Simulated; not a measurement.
# Mg5CdSe6: one candidate of a structure search, part 3 of 4

The task: take a trial cell of Mg5CdSe6 to zero force and stress.

DFT PBE, scalar-relativistic, plane waves, PAW.

### 4 Relaxation on the finer mesh

The end of the coarse run is made exact in the group found at a tolerance of 0.06 Å and reduced to its primitive cell.

input.yaml reads:

```yaml
crystal:
  lattice:
    - [3.9283410836, 0.0, 0.0]
    - [-1.9641705418, 3.4020431731, 0.0]
    - [0.0, 0.0, 19.2268289466]
  atoms:
    - { symbol: Mg, position: [0.3333333333, 0.6666666667, 0.8290880039] }
    - { symbol: Mg, position: [0.6666666667, 0.3333333333, 0.6646758401] }
    - { symbol: Mg, position: [0.0, 0.0, 0.5] }
    - { symbol: Mg, position: [0.3333333333, 0.6666666667, 0.3353241599] }
    - { symbol: Mg, position: [0.6666666667, 0.3333333333, 0.1709119961] }
    - { symbol: Cd, position: [0.0, 0.0, 0.0] }
    - { symbol: Se, position: [0.0, 0.0, 0.7468221885] }
    - { symbol: Se, position: [0.3333333333, 0.6666666667, 0.5823510022] }
    - { symbol: Se, position: [0.6666666667, 0.3333333333, 0.4176489978] }
    - { symbol: Se, position: [0.0, 0.0, 0.2531778115] }
    - { symbol: Se, position: [0.3333333333, 0.6666666667, 0.0893086958] }
    - { symbol: Se, position: [0.6666666667, 0.3333333333, 0.9106913042] }
basis:
  ecutwfc: 420
kpoints:
  mp_grid: { grid: [12, 12, 2] }
hamiltonian:
  xc: pbe
scf:
  occupations: { method: gaussian, width: 0.02 }
output:
  forces: true
  stress: true
  eigenvalues: true
relax:
  adjacent_minimum: "off"
  f_tol: 0.01
  max_steps: 80
  cell: { stress_tol: 0.05 }
```

Run with:

```bash
dft run input.yaml --threads 1 --pin off --max-ram 2560MiB --backend cpu --events-out ev --progress --plain --runs-dir out
```

The program printed:

```text
Warning: RAYON_NUM_THREADS=1 ignored (pool sized by the plan → 1); use --threads N
[... 10 set-up lines as earlier in the session ...]
Crystal: 12 atoms, lattice volume = 256.955 Å³
Basis set: ecut = 420 eV, 5093 PW (Γ), exchange–correlation on 54×54×270 points (8 copies of the dense FFT grid, shifted against one another)
Bands: 100, of which v1, the nominal top of the filled ones, is band 83 counted from 1 (82 counted from 0)
[... 1 set-up line as earlier in the session ...]
Space group: P-3m1 (ITA 164), of the structure as read, at distance tolerance 6.4e-5 Å
k-points: 38 of 288
[... 10 set-up lines as earlier in the session ...]
SCF iter   1: F=—  HF=-50701.239785 eV  |F-HF|=—  |Δ(HF+E_count)|=         —  Δρ=1.12e-3  dr2=7.28e-2  ethr=1.77e-3  ⟨swp⟩=6.1  Hψ=13217  notcnv=0  defer=74
preconditioner: auto → Resta (q_TF=auto, 2.537 Å⁻¹)  ε∞=3.8  [insulator: Δε(μ)=0.993 eV  Ē_g=10.529 eV  σ=0.020 eV  W_gap=1.00  n_scr=80 (ndim 8)  ℏωp=17.6 eV  f_vac=0.002  D(μ)=0.00/eV (n_scr^D=0)  ε∞_Penn≈3.8]
SCF iter   2: F=—  HF=-50701.233282 eV  |F-HF|=—  |Δ(HF+E_count)|=   6.50e-3  Δρ=7.29e-4  dr2=1.98e-2  ethr=4.39e-5  ⟨swp⟩=2.0  Hψ=4995  notcnv=0  defer=395
SCF iter   3: F=—  HF=-50701.229536 eV  |F-HF|=—  |Δ(HF+E_count)|=   3.75e-3  Δρ=3.21e-4  dr2=1.02e-3  ethr=1.19e-5  ⟨swp⟩=2.0  Hψ=4065  notcnv=0  defer=401
SCF iter   4: F=—  HF=-50701.229323 eV  |F-HF|=—  |Δ(HF+E_count)|=   2.14e-4  Δρ=1.46e-4  dr2=5.39e-5  ethr=6.17e-7  ⟨swp⟩=2.0  Hψ=4581  notcnv=0  defer=401
SCF iter   5: F=—  HF=-50701.229377 eV  |F-HF|=—  |Δ(HF+E_count)|=   5.39e-5  Δρ=4.58e-5  dr2=5.39e-6  ethr=3.25e-8  ⟨swp⟩=2.0  Hψ=6877  notcnv=0  defer=409
SCF iter   6: F=—  HF=-50701.229376 eV  |F-HF|=—  |Δ(HF+E_count)|=   7.33e-7  Δρ=1.01e-5  dr2=2.99e-7  ethr=3.25e-9  ⟨swp⟩=2.0  Hψ=6545  notcnv=0  defer=409
SCF iter   7: F=-50701.229376 eV  HF=-50701.229376 eV  |F-HF|=2.15e-8  |Δ(HF+E_count)|=   1.44e-7  Δρ=3.82e-6  dr2=3.01e-8  ethr=6.02e-11  ⟨swp⟩=10.6  Hψ=18369  notcnv=0
SCF 1 converged in 7 iterations: F = -50701.229376 eV  dr2 = 3.01e-8
relax step   1: F+E_penalty+E_count = -50701.22937609 eV  Δ(F+E_penalty+E_count) = +0.000e0 eV  max|allowed force component| = 2.286e-2 eV/Å  Δτ_max = 0.0000 Å  P = -0.120 GPa  Ω = 256.955 Å³  (7 SCF iters, dr2 threshold 1.00e-7 eV, accepted)
Crystal: 12 atoms, lattice volume = 256.084 Å³
Basis set: ecut = 420 eV, 5057 PW (Γ), exchange–correlation on 54×54×270 points (8 copies of the dense FFT grid, shifted against one another)
[... 2 set-up lines as earlier in the session ...]
iter 1 solved again at ethr=1.13e-6 eV; its pass at ethr=3.10e-3 eV (dr2=1.88e-3 eV) is discarded
SCF iter   1: F=—  HF=-50701.229041 eV  |F-HF|=—  |Δ(HF+E_count)|=         —  Δρ=1.04e-3  dr2=1.92e-3  ethr=1.13e-6  ⟨swp⟩=3.0  Hψ=16004  notcnv=0
preconditioner: auto → Resta (q_TF=auto, 2.538 Å⁻¹)  ε∞=3.8  [insulator: Δε(μ)=1.105 eV  Ē_g=10.598 eV  σ=0.020 eV  W_gap=1.00  n_scr=80 (ndim 8)  ℏωp=17.7 eV  f_vac=0.001  D(μ)=0.00/eV (n_scr^D=0)  ε∞_Penn≈3.8]
SCF iter   2: F=—  HF=-50701.228737 eV  |F-HF|=—  |Δ(HF+E_count)|=   3.04e-4  Δρ=5.29e-4  dr2=3.70e-4  ethr=1.13e-6  ⟨swp⟩=2.0  Hψ=4422  notcnv=0
SCF iter   3: F=—  HF=-50701.228745 eV  |F-HF|=—  |Δ(HF+E_count)|=   7.58e-6  Δρ=1.03e-4  dr2=2.35e-5  ethr=2.23e-7  ⟨swp⟩=2.0  Hψ=6802  notcnv=0
SCF iter   4: F=—  HF=-50701.228780 eV  |F-HF|=—  |Δ(HF+E_count)|=   3.51e-5  Δρ=2.35e-5  dr2=1.63e-6  ethr=1.42e-8  ⟨swp⟩=2.0  Hψ=6802  notcnv=0
SCF iter   5: F=—  HF=-50701.228780 eV  |F-HF|=—  |Δ(HF+E_count)|=   1.75e-7  Δρ=8.87e-6  dr2=2.68e-7  ethr=9.83e-10  ⟨swp⟩=2.0  Hψ=6954  notcnv=0
SCF iter   6: F=-50701.228780 eV  HF=-50701.228780 eV  |F-HF|=5.91e-9  |Δ(HF+E_count)|=   2.86e-8  Δρ=2.52e-6  dr2=1.88e-8  ethr=4.17e-11  ⟨swp⟩=5.1  Hψ=14257  notcnv=0
SCF 2 converged in 6 iterations: F = -50701.228780 eV  dr2 = 1.88e-8
relax step   2: F+E_penalty+E_count = -50701.22877953 eV  Δ(F+E_penalty+E_count) = +5.966e-4 eV  max|allowed force component| = 4.470e-2 eV/Å  Δτ_max = 0.0148 Å  P = +0.103 GPa  Ω = 256.084 Å³  energy of the carried Pulay correction = +6.918e-5 eV  (6 SCF iters, dr2 threshold 6.93e-8 eV, rejected (line search))
Crystal: 12 atoms, lattice volume = 256.498 Å³
iter 1 solved again at ethr=5.12e-7 eV; its pass at ethr=3.10e-3 eV (dr2=8.50e-4 eV) is discarded
SCF iter   1: F=—  HF=-50701.229994 eV  |F-HF|=—  |Δ(HF+E_count)|=         —  Δρ=7.12e-4  dr2=8.75e-4  ethr=5.12e-7  ⟨swp⟩=2.5  Hψ=16036  notcnv=0
preconditioner: auto → Resta (q_TF=auto, 2.537 Å⁻¹)  ε∞=3.8  [insulator: Δε(μ)=1.105 eV  Ē_g=10.593 eV  σ=0.020 eV  W_gap=1.00  n_scr=80 (ndim 8)  ℏωp=17.7 eV  f_vac=0.001  D(μ)=0.00/eV (n_scr^D=0)  ε∞_Penn≈3.8]
SCF iter   2: F=—  HF=-50701.229868 eV  |F-HF|=—  |Δ(HF+E_count)|=   1.27e-4  Δρ=3.63e-4  dr2=1.68e-4  ethr=5.12e-7  ⟨swp⟩=2.0  Hψ=4265  notcnv=0
SCF iter   3: F=—  HF=-50701.229854 eV  |F-HF|=—  |Δ(HF+E_count)|=   1.39e-5  Δρ=6.93e-5  dr2=1.01e-5  ethr=1.01e-7  ⟨swp⟩=2.0  Hψ=6802  notcnv=0
SCF iter   4: F=—  HF=-50701.229914 eV  |F-HF|=—  |Δ(HF+E_count)|=   6.06e-5  Δρ=1.68e-5  dr2=7.76e-7  ethr=6.06e-9  ⟨swp⟩=2.0  Hψ=6802  notcnv=0
SCF iter   5: F=—  HF=-50701.229914 eV  |F-HF|=—  |Δ(HF+E_count)|=   1.11e-7  Δρ=6.01e-6  dr2=1.25e-7  ethr=4.68e-10  ⟨swp⟩=2.0  Hψ=6954  notcnv=0
SCF iter   6: F=—  HF=-50701.229914 eV  |F-HF|=—  |Δ(HF+E_count)|=   5.03e-9  Δρ=1.67e-6  dr2=9.44e-9  ethr=7.53e-11  ⟨swp⟩=2.0  Hψ=6612  notcnv=0
SCF iter   7: F=—  HF=-50701.229914 eV  |F-HF|=—  |Δ(HF+E_count)|=  8.51e-10  Δρ=6.31e-7  dr2=8.36e-10  ethr=5.69e-12  ⟨swp⟩=2.0  Hψ=6954  notcnv=0
SCF iter   8: F=-50701.229914 eV  HF=-50701.229914 eV  |F-HF|=2.91e-11  |Δ(HF+E_count)|=  3.78e-10  Δρ=1.14e-7  dr2=3.22e-11  ethr=1.00e-12  ⟨swp⟩=4.6  Hψ=13591  notcnv=0
SCF 3 converged in 8 iterations: F = -50701.229914 eV  dr2 = 3.22e-11
relax step   3: F+E_penalty+E_count = -50701.22991418 eV  Δ(F+E_penalty+E_count) = -5.381e-4 eV  max|allowed force component| = 2.227e-4 eV/Å  Δτ_max = 0.0048 Å  P = -0.008 GPa  Ω = 256.498 Å³  energy of the carried Pulay correction = +3.628e-5 eV  (8 SCF iters, accepted)
[... 1 set-up line as earlier in the session ...]
iter 1 solved again at ethr=8.74e-8 eV; its pass at ethr=3.10e-3 eV (dr2=1.45e-4 eV) is discarded
SCF iter   1: F=—  HF=-50701.229813 eV  |F-HF|=—  |Δ(HF+E_count)|=         —  Δρ=2.33e-5  dr2=3.19e-8  ethr=8.74e-8  ⟨swp⟩=3.7  Hψ=22843  notcnv=0  defer=1
eigensolver tolerance schedule: the retry pair's looser diagonalisation over-reported the residual by 4550.76 of it (diagonalisation noise at 0.15 of the residual, at the tolerance the schedule requests for it); recorded, not acted on — ethr = c·dr2/N_el stays at c = 1.0e-1
preconditioner: auto → Resta (q_TF=auto, 2.537 Å⁻¹)  ε∞=3.8  [insulator: Δε(μ)=1.104 eV  Ē_g=10.591 eV  σ=0.020 eV  W_gap=1.00  n_scr=80 (ndim 8)  ℏωp=17.7 eV  f_vac=0.001  D(μ)=0.00/eV (n_scr^D=0)  ε∞_Penn≈3.8]
SCF iter   2: F=—  HF=-50701.229875 eV  |F-HF|=—  |Δ(HF+E_count)|=   6.23e-5  Δρ=1.18e-5  dr2=8.17e-9  ethr=1.92e-11  ⟨swp⟩=3.0  Hψ=9430  notcnv=0  defer=1
SCF iter   3: F=—  HF=-50701.229879 eV  |F-HF|=—  |Δ(HF+E_count)|=   4.26e-6  Δρ=1.47e-6  dr2=2.87e-10  ethr=4.92e-12  ⟨swp⟩=2.0  Hψ=5421  notcnv=0  defer=1
iter 4 did not close the SCF: its close was put off for the readings that it lacked (scf_convergence_deferred on its scf_iter line)
SCF iter   4: F=-50701.229879 eV  HF=-50701.229879 eV  |F-HF|=2.18e-11  |Δ(HF+E_count)|=   6.57e-8  Δρ=9.79e-8  dr2=2.52e-11  ethr=1.00e-12  ⟨swp⟩=2.2  Hψ=5234  notcnv=0  defer=1
iter 5 did not close the SCF: its close was put off for the readings that it lacked (scf_convergence_deferred on its scf_iter line)
SCF iter   5: F=-50701.229879 eV  HF=-50701.229879 eV  |F-HF|=1.46e-11  |Δ(HF+E_count)|=  7.28e-12  Δρ=4.79e-8  dr2=4.48e-12  ethr=1.00e-12  ⟨swp⟩=1.0  Hψ=3789  notcnv=0  defer=1
iter 6 did not close the SCF: its close was put off for the readings that it lacked (scf_convergence_deferred on its scf_iter line)
SCF iter   6: F=-50701.229879 eV  HF=-50701.229879 eV  |F-HF|=0.00e0  |Δ(HF+E_count)|=  1.46e-11  Δρ=1.09e-8  dr2=2.35e-13  ethr=1.00e-12  ⟨swp⟩=1.0  Hψ=3789  notcnv=0  defer=1
iter 7 did not close the SCF: its close was put off for the readings that it lacked (scf_convergence_deferred on its scf_iter line)
SCF iter   7: F=-50701.229879 eV  HF=-50701.229879 eV  |F-HF|=1.46e-11  |Δ(HF+E_count)|=    0.00e0  Δρ=2.46e-9  dr2=1.52e-14  ethr=1.00e-12  ⟨swp⟩=1.0  Hψ=3789  notcnv=0  defer=1
SCF iter   8: F=-50701.229879 eV  HF=-50701.229879 eV  |F-HF|=1.46e-11  |Δ(HF+E_count)|=  7.28e-12  Δρ=1.28e-9  dr2=3.17e-15  ethr=1.00e-12  ⟨swp⟩=1.7  Hψ=8195  notcnv=0
SCF 4 converged in 8 iterations: F = -50701.229879 eV  dr2 = 3.17e-15
relax step   4: F+E_penalty+E_count = -50701.22987945 eV  Δ(F+E_penalty+E_count) = +3.473e-5 eV  max|allowed force component| = 2.287e-4 eV/Å  Δτ_max = 0.0000 Å  P = -0.008 GPa  Ω = 256.498 Å³  stress off target by 1.02e-2 GPa  SCF on the basis re-selected at this cell (its energy is not comparable with the rows above)  (8 SCF iters)
basis re-selected at this cell: Δ(F+E_penalty+E_count) = +3.473e-5 eV, ΔP = +0.000 GPa vs the last step (what re-selecting the basis moved, of the pressure what is left beyond the Pulay correction that the steps carried, after the strain that the cell walked since its last selection, with what the two solves' SCF thresholds leave and, on support functions, any second-order correction that the steps lacked; it is no measure of the basis error at this ecutwfc). This SCF's stress stands 1.02e-2 GPa from its target on what of the cell is left free (relax.cell.stress_tol is 5.00e-2 GPa) and its largest allowed force component is 2.29e-4 eV/Å (relax.f_tol is 1.00e-2 eV/Å): within both
SCF converged after 8 iterations
Free energy (F): -50701.229879 eV
Harris-Foulkes:  -50701.229879 eV  (|F-HF|=1.46e-11)
Internal energy: -50701.229879 eV  (E = F + TS)
E sigma→0 (E₀):  -50701.229879 eV
Fermi energy:    8.475721 eV
--- Per-component energies (eV) ---
  E_band       = -4369.502548
  E_kinetic    = 1604.444583
  E_local      = -25931.971819  (includes V_loc(G=0)·N_el)
  E_nonlocal   = -3068.453751
  E_hartree    = 11700.232278
  E_xc         = -952.858001
  E_vxc        = -1005.798721  (∫ρ·V_xc dr)
  E_paw        = -17013.846988  (= ΣΔE_a)
  E_vpaw       = 631.816142  (= ΣTr[D̂ρ^β])
  E_aug_tail   = -0.003537  (compensation charges beyond the density's cutoff)
  E_ewald      = -17038.772644
  E_smearing   = -0.000000  (= −TS)
  E_closure    = 0.000000  (closes the sum)
  Σ components = -50701.229879   (vs F -50701.229879, Δ=0.00e0)
--- Forces (eV/Å), atoms counted from 1 ---
  atom   1  Mg     0.00000000     0.00000000     0.00015338
  atom   2  Mg     0.00000000    -0.00000000     0.00015514
  atom   3  Mg     0.00000000    -0.00000000     0.00000000
  atom   4  Mg    -0.00000000     0.00000000    -0.00015514
  atom   5  Mg    -0.00000000    -0.00000000    -0.00015338
  atom   6  Cd     0.00000000     0.00000000     0.00000000
  atom   7  Se    -0.00000000    -0.00000000     0.00015646
  atom   8  Se     0.00000000     0.00000000     0.00003506
  atom   9  Se     0.00000000    -0.00000000    -0.00003506
  atom  10  Se     0.00000000     0.00000000    -0.00015646
  atom  11  Se     0.00000000    -0.00000000     0.00022867
  atom  12  Se     0.00000000     0.00000000    -0.00022867
  max |Σ_I F_I| component: 5.71e-19 eV/Å
--- Stress (GPa, compression-positive) ---
       -0.006426       0.000000       0.000000
        0.000000      -0.006426      -0.000000
        0.000000      -0.000000      -0.010153
  P = ⅓ Tr σ = -0.0077 GPa (-0.077 kbar)
--- Band table (eV; the first three rows and the last of 38) ---
  k-point 0: bands = ["-93.8678", "-67.6259", "-67.6256", "-67.6256", "-67.5627", "-67.5627", "-54.9450", "-54.9450", "-54.9334", "-38.4709", "-38.4709", "-38.4708", "-38.4708", "-38.4707", "-38.4706", "-38.4591", "-38.4591", "-38.4591", "-38.4591", "-38.3735", "-38.3735", "-38.3733", "-38.3733", "-38.3731", "-38.3731", "-38.3731", "-38.3731", "-38.3678", "-38.3678", "-38.3677", "-38.3677", "-38.3675", "-38.3675", "-38.3675", "-38.3675", "-38.3655", "-38.3655", "-38.3652", "-38.3651", "-34.3822", "-34.3811", "-34.3801", "-34.3777", "-34.3777", "-34.3774", "-34.3774", "-34.3774", "-34.3774", "-34.3172", "-34.3172", "-34.3152", "-34.3152", "-34.3152", "-34.3152", "-4.9342", "-4.7250", "-4.7142", "-4.2358", "-4.1939", "-3.9026", "0.0070", "0.0070", "0.0592", "0.2088", "0.2088", "3.0299", "3.8367", "3.9513", "5.9197", "5.9488", "7.2403", "7.2403", "7.3187", "7.3187", "7.5046", "7.5046", "7.5839", "7.5839", "7.7458", "7.7485", "7.7485", "7.9185", "7.9185", "9.7455", "11.2093", "11.3483", "11.5202", "11.6644", "11.6864", "13.7910", "13.7910", "14.2451", "14.2451", "14.2898", "14.2898", "14.5666", "14.9720", "15.2514", "15.2514", "15.2774"]
  k-point 1: bands = ["-93.8678", "-67.6259", "-67.6256", "-67.6256", "-67.5627", "-67.5627", "-54.9450", "-54.9450", "-54.9334", "-38.4709", "-38.4709", "-38.4708", "-38.4708", "-38.4707", "-38.4706", "-38.4591", "-38.4591", "-38.4591", "-38.4591", "-38.3735", "-38.3735", "-38.3733", "-38.3733", "-38.3731", "-38.3731", "-38.3731", "-38.3731", "-38.3678", "-38.3678", "-38.3677", "-38.3677", "-38.3675", "-38.3675", "-38.3675", "-38.3675", "-38.3655", "-38.3655", "-38.3652", "-38.3651", "-34.3822", "-34.3811", "-34.3801", "-34.3777", "-34.3777", "-34.3774", "-34.3774", "-34.3774", "-34.3774", "-34.3172", "-34.3172", "-34.3152", "-34.3152", "-34.3152", "-34.3152", "-4.8788", "-4.8784", "-4.4958", "-4.4689", "-4.0150", "-3.9689", "0.0070", "0.0070", "0.0593", "0.2088", "0.2088", "3.1914", "3.3291", "4.7800", "4.8643", "7.0416", "7.1129", "7.2323", "7.2323", "7.3489", "7.3489", "7.4447", "7.4447", "7.6667", "7.6667", "7.6979", "7.6979", "7.9240", "7.9240", "10.1584", "10.6202", "11.5589", "11.5616", "11.6885", "11.6941", "13.9034", "13.9034", "13.9211", "13.9211", "14.6313", "14.7570", "14.7570", "14.8828", "14.8828", "15.1167", "15.2860"]
  k-point 2: bands = ["-93.8678", "-67.6259", "-67.6256", "-67.6256", "-67.5627", "-67.5627", "-54.9450", "-54.9450", "-54.9334", "-38.4709", "-38.4709", "-38.4708", "-38.4708", "-38.4707", "-38.4706", "-38.4591", "-38.4591", "-38.4591", "-38.4590", "-38.3735", "-38.3734", "-38.3733", "-38.3733", "-38.3731", "-38.3731", "-38.3731", "-38.3731", "-38.3678", "-38.3678", "-38.3677", "-38.3676", "-38.3675", "-38.3675", "-38.3675", "-38.3674", "-38.3655", "-38.3655", "-38.3651", "-38.3651", "-34.3821", "-34.3811", "-34.3801", "-34.3779", "-34.3778", "-34.3775", "-34.3775", "-34.3774", "-34.3774", "-34.3172", "-34.3172", "-34.3153", "-34.3153", "-34.3152", "-34.3152", "-4.8848", "-4.6814", "-4.6686", "-4.2071", "-4.1600", "-3.8804", "0.0122", "0.0164", "0.0721", "0.2055", "0.2088", "3.1012", "3.8704", "4.0048", "5.7921", "5.8837", "6.8551", "6.9890", "7.1150", "7.1788", "7.2376", "7.2387", "7.3552", "7.3752", "7.5354", "7.5816", "7.6852", "7.7997", "7.9013", "10.2564", "11.4922", "11.7272", "11.9026", "12.0239", "12.0724", "13.2901", "13.5982", "13.9423", "14.0017", "14.2154", "14.5022", "14.6917", "14.6929", "14.8408", "15.1248", "15.2908"]
  k-point 37: bands = ["-93.8678", "-67.6258", "-67.6255", "-67.6255", "-67.5626", "-67.5626", "-54.9456", "-54.9456", "-54.9333", "-38.4710", "-38.4709", "-38.4709", "-38.4709", "-38.4704", "-38.4704", "-38.4588", "-38.4588", "-38.4588", "-38.4588", "-38.3733", "-38.3732", "-38.3732", "-38.3732", "-38.3730", "-38.3730", "-38.3730", "-38.3730", "-38.3677", "-38.3677", "-38.3677", "-38.3675", "-38.3675", "-38.3675", "-38.3674", "-38.3674", "-38.3653", "-38.3653", "-38.3649", "-38.3649", "-34.3810", "-34.3808", "-34.3808", "-34.3792", "-34.3792", "-34.3789", "-34.3787", "-34.3787", "-34.3787", "-34.3167", "-34.3167", "-34.3167", "-34.3167", "-34.3167", "-34.3167", "-3.8072", "-3.8072", "-3.6784", "-3.6784", "-3.6768", "-3.6768", "0.1401", "0.1401", "0.2208", "0.2604", "0.2604", "3.8036", "4.0168", "4.0254", "4.0254", "4.1296", "4.1296", "4.8278", "4.8365", "4.8931", "4.8931", "5.0372", "5.0372", "6.4253", "6.4640", "6.5000", "6.5000", "6.6665", "6.6665", "10.5357", "11.6796", "11.6796", "11.7327", "11.7816", "11.7816", "14.1561", "14.1561", "14.2576", "14.2681", "14.5050", "14.5050", "15.4993", "15.7012", "15.7012", "15.8482", "15.8913"]
--- Relaxed structure (3 steps of the walk, 2 accepted, 1 SCFs on fresh bases) ---
  F+E_penalty+E_count = -50701.22987945 eV   max|allowed force component| = 2.287e-4 eV/Å   (the final SCF, on the basis selected at the relaxed cell)
  cell:  # Å, volume = 256.4979 Å³
    - [3.9236653785370565, -4.442842167469249e-33, -2.562951452676501e-19]
    - [-1.9618326892685283, 3.397993893762577, 1.2814757263382065e-19]
    - [-1.2544081109701555e-18, -1.8638569143667672e-32, 19.238414961621732]
  atoms:
    - { symbol: Mg, position: [0.33333333333333326, 0.6666666666666665, 0.8293234875653887] }
    - { symbol: Mg, position: [0.6666666666666665, 0.33333333333333326, 0.6646535316485966] }
    - { symbol: Mg, position: [0.0, 3.4644739718153976e-36, 0.49999999999999994] }
    - { symbol: Mg, position: [0.33333333333333326, 0.6666666666666665, 0.33534646835140314] }
    - { symbol: Mg, position: [0.6666666666666665, 0.33333333333333326, 0.1706765124346113] }
    - { symbol: Cd, position: [3.890680363668269e-36, -2.4325030014873295e-36, -3.7593377999625204e-21] }
    - { symbol: Se, position: [5.014858528710049e-20, -7.150084580129701e-36, 0.7469144775089831] }
    - { symbol: Se, position: [0.33333333333333326, 0.6666666666666665, 0.5823128204296905] }
    - { symbol: Se, position: [0.6666666666666665, 0.33333333333333326, 0.4176871795703094] }
    - { symbol: Se, position: [-5.0148585287100526e-20, 1.1056831824938464e-36, 0.2530855224910168] }
    - { symbol: Se, position: [0.33333333333333326, 0.6666666666666665, 0.08905873432189036] }
    - { symbol: Se, position: [0.6666666666666665, 0.33333333333333326, 0.9109412656781094] }
```

Wall time 6.3 min (1 thread of Intel Xeon at 2.50GHz (Skylake/Cascade Lake), shared host); peak memory 0.97 GiB.

Step by step:

```csv
step,energy from step 1 (eV/cell),largest force component (eV/Å),pressure (GPa),volume (Å³)
1,0.0000,0.0229,-0.12,256.95
2,0.0006,0.0447,0.10,256.08
3,-0.0005,0.0002,-0.01,256.50
4,-0.0005,0.0002,-0.01,256.50
```

Step 1 is the start. Step 4 repeats the geometry before it on a plane-wave basis chosen anew for that cell, so its energy need not be comparable with the rows above. Step 2 was tried and not accepted.

|  | before | after | change |
| --- | --- | --- | --- |
| a (Å) | 3.928 | 3.924 | -0.1 % |
| b (Å) | 3.928 | 3.924 | -0.1 % |
| c (Å) | 19.227 | 19.238 | +0.1 % |
| volume (Å³/atom) | 21.41 | 21.37 | -0.2 % |
| shortest distance (Å) | 2.758 | 2.756 | -0.1 % |
| space group (0.01 Å) | P-3m1 | P-3m1 | same |

The run keeps the 12 symmetry operations of the start, so it could not have lowered the symmetry.

[end of part 3 of 4]
